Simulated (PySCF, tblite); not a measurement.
# C2H14B5N5OS, an adsorbate on a surface model (BN two rings, N edge): infrared bands, NMR shifts, interaction energy and core binding energies, part 2 of 4

tblite 0.8.0 and PySCF 2.14.0. Atoms count from 0, parts from 1. The steps go on from the part before.

## (4) Shielding tensors: PBE0/pcSseg-1

Job settings and geometry (Å):

```
{"job": {"kind": "nmr", "xc": "PBE0", "basis": "pcSseg-1"}, "charge": 0, "multiplicity": 1, "parts": [{"atoms": "0-18", "charge": 0, "multiplicity": 1}, {"atoms": "19-27", "charge": 0, "multiplicity": 1}]}
B     -1.904010     0.434258     0.255211
N     -0.784074     0.948034     0.932552
B      0.517829     0.364033     0.840422
N      1.625211     0.867065     1.585405
B      2.900132     0.259518     1.558035
N      3.039376    -0.883363     0.723109
B      1.998146    -1.409138    -0.071682
N      0.703794    -0.786051    -0.013599
B     -0.404385    -1.296614    -0.756106
N     -1.681266    -0.689781    -0.600249
S     -3.042874    -1.399637    -1.409659
H     -2.974960     0.894672     0.369355
H     -0.910148     1.743741     1.539347
H      1.480641     1.670187     2.177577
H      3.798105     0.678696     2.184517
H      3.939279    -1.336122     0.683588
H      2.178342    -2.341386    -0.759138
H     -0.283654    -2.204227    -1.486046
H     -2.980879    -0.680771    -2.543545
C     -0.568314    -3.515777     2.085062
C     -0.746554    -2.278533     2.959049
O      0.477152    -1.663745     3.291852
H     -0.128802    -3.240551     1.127829
H     -1.532103    -3.984318     1.903837
H      0.085267    -4.230592     2.580135
H     -1.198802    -2.553461     3.915852
H     -1.409338    -1.562094     2.452358
H      0.913170    -1.377967     2.480321
```

With the program's defaults for keys left out, this is: GIAO PBE0/pcSseg-1 NMR shielding, non-relativistic, gas phase.

Standard output:

```text
coarse grid: 24304 points
cycle   1  E = -955.3688799803  dE =  2.070e+00  |g| = 8.523e-01  |ddm| = 4.738e+00
cycle   2  E = -955.2815678276  dE =  8.731e-02  |g| = 1.110e+00  |ddm| = 1.652e+00
cycle   3  E = -955.5200135994  dE = -2.384e-01  |g| = 1.026e-01  |ddm| = 1.042e+00
cycle   4  E = -955.5219061798  dE = -1.893e-03  |g| = 4.228e-02  |ddm| = 1.124e-01
cycle   5  E = -955.5222750990  dE = -3.689e-04  |g| = 1.076e-02  |ddm| = 3.663e-02
cycle   6  E = -955.5222971586  dE = -2.206e-05  |g| = 3.564e-03  |ddm| = 9.956e-03
cycle   7  E = -955.5222996690  dE = -2.510e-06  |g| = 7.601e-04  |ddm| = 3.108e-03
final grid: 231584 points
cycle   8  E = -955.5984055842  dE = -9.356e-05  |g| = 1.435e-02  |ddm| = 5.476e-02
cycle   9  E = -955.5983679877  dE =  3.760e-05  |g| = 1.988e-02  |ddm| = 2.456e-02
cycle  10  E = -955.5984494752  dE = -8.149e-05  |g| = 1.644e-03  |ddm| = 1.431e-02
cycle  11  E = -955.5984500206  dE = -5.454e-07  |g| = 4.801e-04  |ddm| = 1.631e-03
cycle  12  E = -955.5984500632  dE = -4.258e-08  |g| = 1.855e-04  |ddm| = 4.381e-04
cycle  13  E = -955.5984500705  dE = -7.288e-09  |g| = 4.321e-05  |ddm| = 1.686e-04
cycle  14  E = -955.5984500709  dE = -3.761e-10  |g| = 1.397e-05  |ddm| = 4.397e-05
converged SCF energy = -955.5984500709

GIAO shielding tensors (ppm)
atom      isotropic    diamagn.    paramagn.     s11        s22        s33       span
  0 B       68.017     198.870    -130.853     45.844     58.557     99.649     53.805
  1 N      137.490     330.579    -193.089     30.930    165.250    216.289    185.358
  2 B       78.734     200.389    -121.655     57.645     66.803    111.754     54.109
  3 N      138.578     328.944    -190.366     30.471    160.183    225.081    194.610
  4 B       72.350     196.402    -124.052     45.298     56.472    115.278     69.980
  5 N      121.618     324.304    -202.686    -20.913    149.903    235.865    256.779
  6 B       67.855     198.220    -130.364     42.003     52.884    108.679     66.677
  7 N      102.652     334.401    -231.749      8.367     25.402    274.187    265.821
  8 B       62.800     199.665    -136.865     44.309     51.286     92.804     48.496
  9 N      146.421     330.474    -184.053     -4.513    195.170    248.606    253.119
 10 S      316.601    1053.277    -736.676    -97.315    275.219    771.901    869.216
 11 H       26.602      31.678      -5.075     23.064     28.175     28.569      5.505
 12 H       26.712      34.723      -8.011     21.424     27.027     31.684     10.260
 13 H       26.683      33.375      -6.693     21.474     26.946     31.628     10.153
 14 H       26.955      28.304      -1.350     24.071     26.934     29.859      5.789
 15 H       25.700      27.741      -2.040     21.485     24.985     30.630      9.145
 16 H       26.584      31.612      -5.028     23.845     27.481     28.425      4.580
 17 H       26.165      33.235      -7.069     23.023     26.660     28.813      5.790
 18 H       25.604      29.164      -3.560     19.473     22.889     34.450     14.977
 19 C      164.623     250.042     -85.419    148.379    162.073    183.417     35.038
 20 C      124.195     247.521    -123.326     96.706    110.336    165.541     68.835
 21 O      282.106     391.442    -109.335    247.636    280.654    318.029     70.393
 22 H       30.919      33.716      -2.797     26.599     29.762     36.394      9.795
 23 H       31.022      28.753       2.269     27.058     28.642     37.365     10.307
 24 H       30.585      27.156       3.429     27.404     27.571     36.780      9.376
 25 H       28.273      28.104       0.169     23.654     27.210     33.956     10.302
 26 H       28.514      34.815      -6.302     25.298     28.641     31.603      6.304
 27 H       32.436      37.755      -5.320     21.677     27.868     47.761     26.084

== part 1 alone, relaxed ==
coarse grid: 17328 points
cycle   1  E = -800.6178284347  dE =  1.860e+00  |g| = 6.216e-01  |ddm| = 4.054e+00
cycle   2  E = -800.5781474475  dE =  3.968e-02  |g| = 7.765e-01  |ddm| = 1.003e+00
cycle   3  E = -800.7071127804  dE = -1.290e-01  |g| = 7.371e-02  |ddm| = 5.864e-01
cycle   4  E = -800.7082711802  dE = -1.158e-03  |g| = 2.904e-02  |ddm| = 8.439e-02
cycle   5  E = -800.7084438875  dE = -1.727e-04  |g| = 9.682e-03  |ddm| = 2.580e-02
cycle   6  E = -800.7084623833  dE = -1.850e-05  |g| = 3.186e-03  |ddm| = 8.717e-03
cycle   7  E = -800.7084646039  dE = -2.221e-06  |g| = 6.635e-04  |ddm| = 2.863e-03
final grid: 165728 points
cycle   8  E = -800.7559604184  dE = -5.803e-05  |g| = 1.122e-02  |ddm| = 3.361e-02
cycle   9  E = -800.7559353997  dE =  2.502e-05  |g| = 1.575e-02  |ddm| = 1.979e-02
cycle  10  E = -800.7559875316  dE = -5.213e-05  |g| = 1.262e-03  |ddm| = 1.128e-02
cycle  11  E = -800.7559878511  dE = -3.195e-07  |g| = 4.366e-04  |ddm| = 1.141e-03
cycle  12  E = -800.7559878888  dE = -3.773e-08  |g| = 1.249e-04  |ddm| = 3.493e-04
cycle  13  E = -800.7559878923  dE = -3.517e-09  |g| = 2.192e-05  |ddm| = 1.118e-04
cycle  14  E = -800.7559878924  dE = -1.005e-10  |g| = 8.599e-06  |ddm| = 2.458e-05
converged SCF energy = -800.7559878924

GIAO shielding tensors (ppm)
atom      isotropic    diamagn.    paramagn.     s11        s22        s33       span
  0 B       68.492     196.933    -128.441     46.198     60.238     99.041     52.843
  1 N      138.548     328.181    -189.633     32.592    169.368    213.685    181.093
  2 B       78.752     197.750    -118.998     58.931     67.532    109.793     50.861
  3 N      141.558     327.181    -185.622     34.209    168.620    221.846    187.637
  4 B       72.823     195.950    -123.127     45.157     58.948    114.363     69.205
  5 N      122.658     324.044    -201.386    -20.251    154.358    233.867    254.117
  6 B       68.237     196.938    -128.701     42.790     54.592    107.328     64.538
  7 N      101.769     332.492    -230.723      7.131     25.560    272.617    265.486
  8 B       63.351     197.350    -133.998     45.706     52.930     91.419     45.714
  9 N      147.761     328.221    -180.460     -2.860    199.036    247.107    249.967
 10 S      317.811    1051.435    -733.625    -92.436    275.757    770.112    862.548
 11 H       26.633      30.103      -3.471     23.054     27.952     28.893      5.839
 12 H       26.846      32.732      -5.886     21.239     27.589     31.710     10.470
 13 H       26.829      32.229      -5.401     21.265     27.642     31.579     10.314
 14 H       26.960      28.436      -1.476     24.034     27.338     29.509      5.475
 15 H       25.798      28.386      -2.588     21.423     25.475     30.495      9.071
 16 H       26.649      31.222      -4.573     23.475     28.108     28.365      4.890
 17 H       26.262      31.863      -5.602     22.462     26.868     29.455      6.992
 18 H       25.649      27.779      -2.130     19.618     23.120     34.209     14.590

== part 2 alone, relaxed ==
coarse grid: 6984 points
cycle   1  E = -154.7415048397  dE =  1.695e-01  |g| = 6.091e-01  |ddm| = 2.336e+00
cycle   2  E = -154.6899156512  dE =  5.159e-02  |g| = 8.237e-01  |ddm| = 1.011e+00
cycle   3  E = -154.8110768044  dE = -1.212e-01  |g| = 6.298e-02  |ddm| = 6.274e-01
cycle   4  E = -154.8117728556  dE = -6.961e-04  |g| = 2.474e-02  |ddm| = 5.341e-02
cycle   5  E = -154.8119158392  dE = -1.430e-04  |g| = 3.655e-03  |ddm| = 1.919e-02
cycle   6  E = -154.8119186436  dE = -2.804e-06  |g| = 3.851e-04  |ddm| = 2.881e-03
final grid: 65856 points
cycle   7  E = -154.8401498527  dE = -1.674e-05  |g| = 8.403e-03  |ddm| = 1.444e-02
cycle   8  E = -154.8401390049  dE =  1.085e-05  |g| = 1.135e-02  |ddm| = 1.160e-02
cycle   9  E = -154.8401642108  dE = -2.521e-05  |g| = 8.039e-04  |ddm| = 6.730e-03
cycle  10  E = -154.8401643376  dE = -1.268e-07  |g| = 1.075e-04  |ddm| = 6.334e-04
cycle  11  E = -154.8401643400  dE = -2.437e-09  |g| = 1.325e-05  |ddm| = 8.468e-05
cycle  12  E = -154.8401643400  dE = -3.678e-11  |g| = 2.803e-06  |ddm| = 1.455e-05
converged SCF energy = -154.8401643400

GIAO shielding tensors (ppm)
atom      isotropic    diamagn.    paramagn.     s11        s22        s33       span
  0 C      164.659     249.224     -84.566    146.511    161.798    185.666     39.154
  1 C      123.670     242.671    -119.001     94.479    111.480    165.050     70.571
  2 O      286.212     388.111    -101.899    245.067    289.177    324.393     79.326
  3 H       30.724      30.768      -0.044     27.670     28.905     35.596      7.926
  4 H       30.630      29.934       0.696     27.033     27.791     37.065     10.032
  5 H       30.257      30.059       0.197     27.159     28.134     35.476      8.317
  6 H       27.894      29.046      -1.153     23.456     27.748     32.477      9.021
  7 H       27.663      29.576      -1.913     22.685     27.612     32.692     10.008
  8 H       31.844      32.266      -0.422     23.686     29.519     42.327     18.641
```

It took 2.3 min on 1 thread of Arm Neoverse V2, shared host; peak memory 1.7 GiB.

Shifts follow as δ = σ(reference) − σ, with reference shieldings (ppm) from runs at the same level and on the same kind of geometry: 1H TMS 31.72, 13C TMS 186.9, 15N NH3 267.7, 17O H2O 336.1, 11B BF3·OEt2 100.1, 33S CS2 504. The references are single molecules in the gas phase, so shifts against H2O, NH3, PH3, H3PO4 or CFCl3 are not on the usual liquid scales and can be off by tens of ppm.

```
atoms                           environment  σ (ppm)  δ (ppm)
  C20            carbon bonded to C, O, 2 H    124.2     62.7
  C19               carbon bonded to C, 3 H    164.6     22.3
  H18      hydrogen on a sulfur bonded to N    25.60     6.11
  H15  hydrogen on a nitrogen bonded to 2 B    25.70     6.02
  H17     hydrogen on a boron bonded to 2 N    26.17     5.55
  H16     hydrogen on a boron bonded to 2 N    26.58     5.13
  H11     hydrogen on a boron bonded to 2 N    26.60     5.11
  H13  hydrogen on a nitrogen bonded to 2 B    26.68     5.03
  H12  hydrogen on a nitrogen bonded to 2 B    26.71     5.01
  H14     hydrogen on a boron bonded to 2 N    26.95     4.76
  H25   hydrogen on a carbon bonded to C, O    28.27     3.44
  H26   hydrogen on a carbon bonded to C, O    28.51     3.20
  H24      hydrogen on a carbon bonded to C    30.58     1.13
  H22      hydrogen on a carbon bonded to C    30.92     0.80
  H23      hydrogen on a carbon bonded to C    31.02     0.70
  H27     hydrogen on an oxygen bonded to C    32.44    -0.72
   B8                boron bonded to 2 N, H     62.8     37.3
   B6                boron bonded to 2 N, H     67.9     32.2
   B0                boron bonded to 2 N, H     68.0     32.1
   B4                boron bonded to 2 N, H     72.3     27.7
   B2                   boron bonded to 3 N     78.7     21.3
   N7                nitrogen bonded to 3 B    102.7    165.1
   N5             nitrogen bonded to 2 B, H    121.6    146.1
   N1             nitrogen bonded to 2 B, H    137.5    130.2
   N3             nitrogen bonded to 2 B, H    138.6    129.2
   N9             nitrogen bonded to 2 B, S    146.4    121.3
  S10                 sulfur bonded to N, H      317      187
  O21                 oxygen bonded to C, H    282.1     54.0
```

Charges from the same density, by scheme (e):

| atoms | Mulliken | IAO | Hirshfeld | ESP fit |
| --- | --- | --- | --- | --- |
| B0 | 0.40 | 0.18 | 0.15 | 0.49 |
| N1 | -0.54 | -0.46 | -0.23 | -0.76 |
| B2 | 0.52 | 0.36 | 0.22 | 0.46 |
| N3 | -0.55 | -0.46 | -0.22 | -0.70 |
| B4 | 0.36 | 0.19 | 0.17 | 0.44 |
| N5 | -0.55 | -0.45 | -0.22 | -0.58 |
| B6 | 0.33 | 0.19 | 0.17 | 0.20 |
| N7 | -0.70 | -0.39 | -0.21 | -0.04 |
| B8 | 0.41 | 0.20 | 0.16 | 0.23 |
| N9 | -0.74 | -0.41 | -0.18 | -0.27 |
| S10 | 0.07 | 0.11 | 0.04 | -0.18 |
| C19 | -0.33 | -0.43 | -0.13 | -0.38 |
| C20 | -0.02 | -0.04 | 0.00 | 0.47 |
| O21 | -0.46 | -0.55 | -0.23 | -0.64 |

Mayer bond orders: B0–N1 1.18, N1–B2 1.11, B2–N3 1.12, N3–B4 1.16, B4–N5 1.12, N5–B6 1.20, B6–N7 1.05, N7–B8 1.06, B8–N9 1.05, N9–S10 0.99, N9–B0 1.02, N7–B2 1.00, C19–C20 1.06, C20–O21 0.96.

Ring of atoms B0, N1, B2, N7, B8, N9: NICS(0) -2.5, NICS(1) -3.0, NICS(1)zz -4.2 ppm (means of both faces).

Ring of atoms B2, N3, B4, N5, B6, N7: NICS(0) -2.0, NICS(1) -2.8, NICS(1)zz -5.6 ppm (means of both faces).

What binding changes (parts relaxed alone, same level, their own basis):

```csv
atom,σ alone (ppm),σ in the cluster,shift on binding (ppm)
O21,286.21,282.11,+4.11
N3,141.56,138.58,+2.98
N9,147.76,146.42,+1.34
S10,317.81,316.60,+1.21
N1,138.55,137.49,+1.06
H26,27.66,28.51,-0.85
H27,31.84,32.44,-0.59
H23,30.63,31.02,-0.39
H25,27.89,28.27,-0.38
```

## (5) Counterpoise and decomposition: PBE0-D3(BJ)/def2-SVP

Settings changed since step 4:

```diff
@@ -1,2 +1,2 @@
-{"job": {"kind": "nmr", "xc": "PBE0", "basis": "pcSseg-1"}, "charge": 0, "multiplicity": 1, "parts": [{"atoms": "0-18", "charge": 0, "multiplicity": 1}, {"atoms": "19-27", "charge": 0, "multiplicity": 1}]}
+{"job": {"kind": "inter", "xc": "PBE0", "basis": "def2-SVP", "disp": "d3bj", "pairs": false}, "charge": 0, "multiplicity": 1, "parts": [{"atoms": "0-18", "charge": 0, "multiplicity": 1}, {"atoms": "19-27", "charge": 0, "multiplicity": 1}]}
 B     -1.904010     0.434258     0.255211
```

Level: PBE0-D3(BJ)/def2-SVP interaction energy, counterpoise and uncorrected, gas phase.

Standard output:

```text
part 1, own basis, geometry of the cluster
coarse grid: 17328 points
cycle   1  E = -800.2401267412  dE =  1.785e+00  |g| = 6.103e-01  |ddm| = 5.008e+00
cycle   2  E = -800.2008681501  dE =  3.926e-02  |g| = 7.567e-01  |ddm| = 1.167e+00
cycle   3  E = -800.3281402883  dE = -1.273e-01  |g| = 7.278e-02  |ddm| = 6.612e-01
cycle   4  E = -800.3293184008  dE = -1.178e-03  |g| = 2.782e-02  |ddm| = 9.483e-02
cycle   5  E = -800.3294833336  dE = -1.649e-04  |g| = 1.005e-02  |ddm| = 3.028e-02
cycle   6  E = -800.3295051929  dE = -2.186e-05  |g| = 2.589e-03  |ddm| = 9.836e-03
cycle   7  E = -800.3295067544  dE = -1.561e-06  |g| = 6.129e-04  |ddm| = 2.848e-03
final grid: 165728 points
cycle   8  E = -800.4037837947  dE = -3.977e-05  |g| = 1.123e-02  |ddm| = 3.538e-02
cycle   9  E = -800.4037573738  dE =  2.642e-05  |g| = 1.579e-02  |ddm| = 2.276e-02
cycle  10  E = -800.4038126756  dE = -5.530e-05  |g| = 1.242e-03  |ddm| = 1.303e-02
cycle  11  E = -800.4038130144  dE = -3.387e-07  |g| = 3.659e-04  |ddm| = 1.281e-03
cycle  12  E = -800.4038130422  dE = -2.784e-08  |g| = 1.037e-04  |ddm| = 3.531e-04
cycle  13  E = -800.4038130448  dE = -2.586e-09  |g| = 1.730e-05  |ddm| = 1.129e-04
cycle  14  E = -800.4038130449  dE = -5.775e-11  |g| = 8.323e-06  |ddm| = 2.323e-05
converged SCF energy = -800.4038130449

part 2, own basis, geometry of the cluster
coarse grid: 6984 points
cycle   1  E = -154.6430406119  dE =  1.495e-01  |g| = 5.986e-01  |ddm| = 2.707e+00
cycle   2  E = -154.5945292045  dE =  4.851e-02  |g| = 7.939e-01  |ddm| = 1.261e+00
cycle   3  E = -154.7133686414  dE = -1.188e-01  |g| = 5.897e-02  |ddm| = 7.803e-01
cycle   4  E = -154.7140106310  dE = -6.420e-04  |g| = 2.364e-02  |ddm| = 6.433e-02
cycle   5  E = -154.7141481685  dE = -1.375e-04  |g| = 3.427e-03  |ddm| = 2.286e-02
cycle   6  E = -154.7141507728  dE = -2.604e-06  |g| = 3.521e-04  |ddm| = 3.427e-03
final grid: 65856 points
cycle   7  E = -154.7415327960  dE = -1.550e-05  |g| = 7.597e-03  |ddm| = 1.773e-02
cycle   8  E = -154.7415243166  dE =  8.479e-06  |g| = 1.004e-02  |ddm| = 1.342e-02
cycle   9  E = -154.7415456532  dE = -2.134e-05  |g| = 7.078e-04  |ddm| = 7.641e-03
cycle  10  E = -154.7415457590  dE = -1.058e-07  |g| = 9.778e-05  |ddm| = 7.304e-04
cycle  11  E = -154.7415457610  dE = -1.939e-09  |g| = 1.135e-05  |ddm| = 8.344e-05
cycle  12  E = -154.7415457610  dE = -3.089e-11  |g| = 1.791e-06  |ddm| = 1.467e-05
converged SCF energy = -154.7415457610

part 1, own basis, relaxed alone
coarse grid: 17328 points
cycle   1  E = -800.2399315109  dE =  1.790e+00  |g| = 6.099e-01  |ddm| = 5.010e+00
cycle   2  E = -800.2012242911  dE =  3.871e-02  |g| = 7.549e-01  |ddm| = 1.163e+00
cycle   3  E = -800.3278179191  dE = -1.266e-01  |g| = 7.239e-02  |ddm| = 6.584e-01
cycle   4  E = -800.3289899667  dE = -1.172e-03  |g| = 2.735e-02  |ddm| = 9.446e-02
cycle   5  E = -800.3291504890  dE = -1.605e-04  |g| = 9.864e-03  |ddm| = 3.004e-02
cycle   6  E = -800.3291714665  dE = -2.098e-05  |g| = 2.611e-03  |ddm| = 9.691e-03
cycle   7  E = -800.3291730518  dE = -1.585e-06  |g| = 6.120e-04  |ddm| = 2.853e-03
final grid: 165728 points
cycle   8  E = -800.4038624305  dE = -4.382e-05  |g| = 1.080e-02  |ddm| = 3.742e-02
cycle   9  E = -800.4038381710  dE =  2.426e-05  |g| = 1.515e-02  |ddm| = 2.217e-02
cycle  10  E = -800.4038892784  dE = -5.111e-05  |g| = 1.222e-03  |ddm| = 1.264e-02
cycle  11  E = -800.4038896077  dE = -3.293e-07  |g| = 3.550e-04  |ddm| = 1.269e-03
cycle  12  E = -800.4038896336  dE = -2.583e-08  |g| = 1.093e-04  |ddm| = 3.521e-04
cycle  13  E = -800.4038896364  dE = -2.867e-09  |g| = 1.709e-05  |ddm| = 1.179e-04
cycle  14  E = -800.4038896365  dE = -5.730e-11  |g| = 8.300e-06  |ddm| = 2.325e-05
converged SCF energy = -800.4038896365

part 2, own basis, relaxed alone
coarse grid: 6984 points
cycle   1  E = -154.6429806380  dE =  1.520e-01  |g| = 5.981e-01  |ddm| = 2.707e+00
cycle   2  E = -154.5948330187  dE =  4.815e-02  |g| = 7.925e-01  |ddm| = 1.242e+00
cycle   3  E = -154.7131649269  dE = -1.183e-01  |g| = 5.876e-02  |ddm| = 7.643e-01
cycle   4  E = -154.7138032234  dE = -6.383e-04  |g| = 2.349e-02  |ddm| = 6.398e-02
cycle   5  E = -154.7139390670  dE = -1.358e-04  |g| = 3.462e-03  |ddm| = 2.271e-02
cycle   6  E = -154.7139417254  dE = -2.658e-06  |g| = 3.561e-04  |ddm| = 3.427e-03
final grid: 65856 points
cycle   7  E = -154.7415244962  dE = -1.614e-05  |g| = 7.652e-03  |ddm| = 1.765e-02
cycle   8  E = -154.7415158297  dE =  8.666e-06  |g| = 1.014e-02  |ddm| = 1.348e-02
cycle   9  E = -154.7415374545  dE = -2.162e-05  |g| = 7.011e-04  |ddm| = 7.643e-03
cycle  10  E = -154.7415375585  dE = -1.039e-07  |g| = 9.952e-05  |ddm| = 7.236e-04
cycle  11  E = -154.7415375605  dE = -2.038e-09  |g| = 1.135e-05  |ddm| = 8.454e-05
cycle  12  E = -154.7415375605  dE = -3.098e-11  |g| = 1.788e-06  |ddm| = 1.554e-05
converged SCF energy = -154.7415375605

cluster
final grid: 231584 points
cycle   1  E = -955.1489321519  dE = -9.099e-03  |g| = 4.376e-02  |ddm| = 1.025e+00
cycle   2  E = -955.1488677920  dE =  6.436e-05  |g| = 4.987e-02  |ddm| = 1.014e-01
cycle   3  E = -955.1494039482  dE = -5.362e-04  |g| = 8.167e-03  |ddm| = 6.227e-02
cycle   4  E = -955.1494172207  dE = -1.327e-05  |g| = 1.614e-03  |ddm| = 8.467e-03
cycle   5  E = -955.1494177885  dE = -5.678e-07  |g| = 6.514e-04  |ddm| = 3.139e-03
cycle   6  E = -955.1494178790  dE = -9.050e-08  |g| = 1.787e-04  |ddm| = 8.276e-04
cycle   7  E = -955.1494178856  dE = -6.560e-09  |g| = 4.382e-05  |ddm| = 1.800e-04
cycle   8  E = -955.1494178860  dE = -4.356e-10  |g| = 1.476e-05  |ddm| = 5.609e-05
converged SCF energy = -955.1494178860

part 1 in the basis of the cluster
final grid: 231584 points
cycle   1  E = -800.4050573356  dE = -1.253e-03  |g| = 2.880e-03  |ddm| = 3.354e-01
cycle   2  E = -800.4050617274  dE = -4.392e-06  |g| = 1.414e-03  |ddm| = 1.724e-02
cycle   3  E = -800.4050619954  dE = -2.680e-07  |g| = 9.888e-04  |ddm| = 2.520e-03
cycle   4  E = -800.4050622105  dE = -2.151e-07  |g| = 2.828e-04  |ddm| = 1.009e-03
cycle   5  E = -800.4050622281  dE = -1.764e-08  |g| = 3.659e-05  |ddm| = 2.437e-04
cycle   6  E = -800.4050622284  dE = -2.437e-10  |g| = 1.531e-05  |ddm| = 3.915e-05
converged SCF energy = -800.4050622284

part 2 in the basis of the cluster
final grid: 231584 points
cycle   1  E = -154.7457396489  dE = -4.203e-03  |g| = 1.733e-02  |ddm| = 7.924e-01
cycle   2  E = -154.7457341521  dE =  5.497e-06  |g| = 2.170e-02  |ddm| = 5.290e-02
cycle   3  E = -154.7458210065  dE = -8.685e-05  |g| = 2.032e-03  |ddm| = 2.479e-02
cycle   4  E = -154.7458217284  dE = -7.219e-07  |g| = 9.557e-04  |ddm| = 4.308e-03
cycle   5  E = -154.7458219574  dE = -2.290e-07  |g| = 1.139e-04  |ddm| = 1.051e-03
cycle   6  E = -154.7458219606  dE = -3.156e-09  |g| = 1.457e-05  |ddm| = 1.455e-04
cycle   7  E = -154.7458219606  dE = -6.372e-11  |g| = 4.384e-06  |ddm| = 3.122e-05
converged SCF energy = -154.7458219606

Interaction energy (kcal/mol)
  counterpoise       -3.497
  uncorrected        -6.975
  dispersion part    -4.417
  deformation         0.049
  binding            -3.448

Decomposition of the uncorrected value (kcal/mol)
  electrostatic      -2.666
  Pauli               6.122
  orbital            -6.014
  dispersion         -4.417

Charge of each part in the cluster: 0.009 -0.009
```

It took 1.9 min on 1 thread of Arm Neoverse V2, shared host; peak memory 1.1 GiB.

Contacts at this geometry (a selection, picked against the atoms' radii; other short pairs can be missing):

```
   atoms  distance (Å)  kind (by distance and angle)  angle (°)
B2···H27          2.42  inside the van der Waals sum          –
```

The decomposition goes in steps from the parts' own densities: electrostatics between them unchanged, then the rise on making their orbitals orthogonal (called Pauli here; it holds the exchange-correlation between the parts too, so it can be small or negative at long range), then orbital relaxation, then the dispersion term. Charges of the parts share the cluster's density out in proportion to the parts' own densities.

The SCF energies in the log hold no dispersion term; the tabulated energies do.

The parts:

```csv
part,SMILES,deformation (kcal/mol),HOMO alone (eV),charge in the cluster (e)
1,SN1BNB2NBNBN2B1,0.05,-6.83,0.009
2,CCO,0.00,-7.53,-0.009
```

0.07 electrons are displaced on forming the cluster; the change lies nearest to O21 8 %; N7 8 %; B2, B6 about 6 % each; H27 6 %.

(Continued in part 3 of 4.)
